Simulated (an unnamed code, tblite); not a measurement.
**The cluster Mg₂Si₅−: a ladder of methods and basis sets**

The task here is to estimate one member of a computed series from the others.

Program: unnamed code, Gaussian basis. Level of theory: as each input shows. These are calculated values, not measurements.

Levels to be run: GFN2-xTB, PBE-D4/def2-TZVPD, r2SCAN-D4/def2-TZVPD, LC-ωPBE/def2-TZVPD, HF/def2-TZVPD, B97M-V/def2-TZVPD, CCSD(T)/def2-SVPD, MP2/def2-TZVPD.

3 further runs of the same task are left out: 1 that didn't finish, 2 set aside as unsound or not needed.

**The relaxed structure**

The geometry is that of the doublet, from an earlier relaxation (PBE-D4/def2-SVPD). At that level it is the lowest of the isomers that a small search found.

7 atoms, charge -1, spin multiplicity 2.

Bond lengths: Mg1–Mg2 2.864 Å, Mg1–Si6 2.895 Å, Mg1–Si7 3.019 Å, Mg2–Si4 2.912 Å, Mg2–Si5 3.001 Å, Si3–Si4 2.555 Å, Si3–Si5 2.433 Å, Si3–Si6 2.562 Å, Si3–Si7 2.425 Å, Si4–Si5 2.428 Å, Si4–Si6 2.633 Å, Si4–Si7 2.412 Å, Si5–Si6 2.407 Å, Si6–Si7 2.426 Å. Angles: Mg2–Mg1–Si6 65.1°, Mg2–Mg1–Si7 99.3°, Si6–Mg1–Si7 48.4°, Mg1–Mg2–Si4 63.8°, Mg1–Mg2–Si5 98.1°, Si4–Mg2–Si5 48.5°, Si4–Si3–Si5 58.2°, Si4–Si3–Si6 61.9°, Si4–Si3–Si7 57.9°, Si5–Si3–Si6 57.6°, Si5–Si3–Si7 103.5°, Si6–Si3–Si7 58.1°, Mg2–Si4–Si3 118.4°, Mg2–Si4–Si5 67.7°, Mg2–Si4–Si6 67.7°, Mg2–Si4–Si7 114.4°, Si3–Si4–Si5 58.4°, Si3–Si4–Si6 59.2° and more.

The ion is computed in the gas phase, without counter-ions or solvent.

PBE0-D4/def2-TZVPD was run before; its log isn't repeated, and its numbers join the tables.

The first run:

Tight binding, by tblite at 300 K electronic temperature and without a spin-polarisation term:

```python
tblite.interface.Calculator('GFN2-xTB', numbers, positions, charge=-1, uhf=1).singlepoint()
```

start.molden holds the orbitals of an earlier run on this state, given as this run's starting guess.

The input, in.yaml:

```yaml
crystal:
  periodic: [false, false, false]
  atoms:
    - {symbol: Mg, position_ang: [-1.240791, -3.233251, 1.862678]}
    - {symbol: Mg, position_ang: [0.888441, -1.751969, 0.647317]}
    - {symbol: Si, position_ang: [-3.150716, -0.406285, -1.342867]}
    - {symbol: Si, position_ang: [-1.699300, -0.421570, 0.760067]}
    - {symbol: Si, position_ang: [-0.721541, -0.348210, -1.460831]}
    - {symbol: Si, position_ang: [-1.702715, -2.471471, -0.892114]}
    - {symbol: Si, position_ang: [-3.591477, -1.897942, 0.517951]}
basis:
  gaussian: {orbitals: def2-TZVPD, initial_orbitals: start.molden}
total_charge: -1
magnetization: {spin_polarized: true, initial_magnetization: 1}
hamiltonian: {xc: pbe, dispersion: d4}
scf: {omitted_lower_state_checks: [starts]}
output: {forces: true, orbitals: {seedname: orbitals}}
```

Launch:

```bash
> dft run in.yaml --threads 4 --pin off --events-out ev --progress --plain --max-ram 4787MiB
```

Steps of the session up to this table: PBE-D4/def2-TZVPD; r2SCAN-D4/def2-TZVPD; LC-ωPBE/def2-TZVPD; HF/def2-TZVPD; B97M-V/def2-TZVPD; CCSD(T)/def2-SVPD; MP2/def2-TZVPD.

One table of the session follows, with a row left open; its other results are not shown here.

| level | HOMO (eV) | LUMO (eV) | gap (eV) |
| --- | --- | --- | --- |
| HF/def2-TZVPD | ? | ? | ? |
| PBE-D4/def2-TZVPD | -0.47 | 0.26 | 0.73 |
| r2SCAN-D4/def2-TZVPD | -0.67 | 0.29 | 0.97 |
| B97M-V/def2-TZVPD | -0.45 | 0.24 | 0.69 |
| PBE0-D4/def2-TZVPD | -1.11 | 0.79 | 1.89 |
| LC-ωPBE/def2-TZVPD | -3.03 | 2.36 | 5.39 |

**Question.** Estimate the row for HF/def2-TZVPD.

**Answer.** HOMO (eV): -2.82; LUMO (eV): 3.20; gap (eV): 6.02. In the column «HOMO (eV)» it lies between LC-ωPBE/def2-TZVPD (-3.03) and PBE0-D4/def2-TZVPD (-1.11).

To keep in mind: Doubts: spin contamination. Over the named functionals and Hartree-Fock in def2-TZVPD spin contamination reaches 0.52 (HF), so some levels may describe another state. Notes on CCSD(T)/def2-SVPD: spin contamination.

Run times (inputs of 7 atoms), wall time on Intel Xeon at 2.5 GHz: PBE-D4/def2-TZVPD single point in the unnamed code, 22 s on 4 threads; LC-wPBE/def2-TZVPD single point in the unnamed code, 52 s on 4 threads; MP2/def2-TZVPD single point in the unnamed code, 54 s on 4 threads; B97M-V/def2-TZVPD single point in the unnamed code, 66 s on 4 threads; CCSD(T)/def2-SVPD single point in the unnamed code, 3.9 min on 4 threads. The hosts were shared, so the times are rough. The unnamed code was a development build.
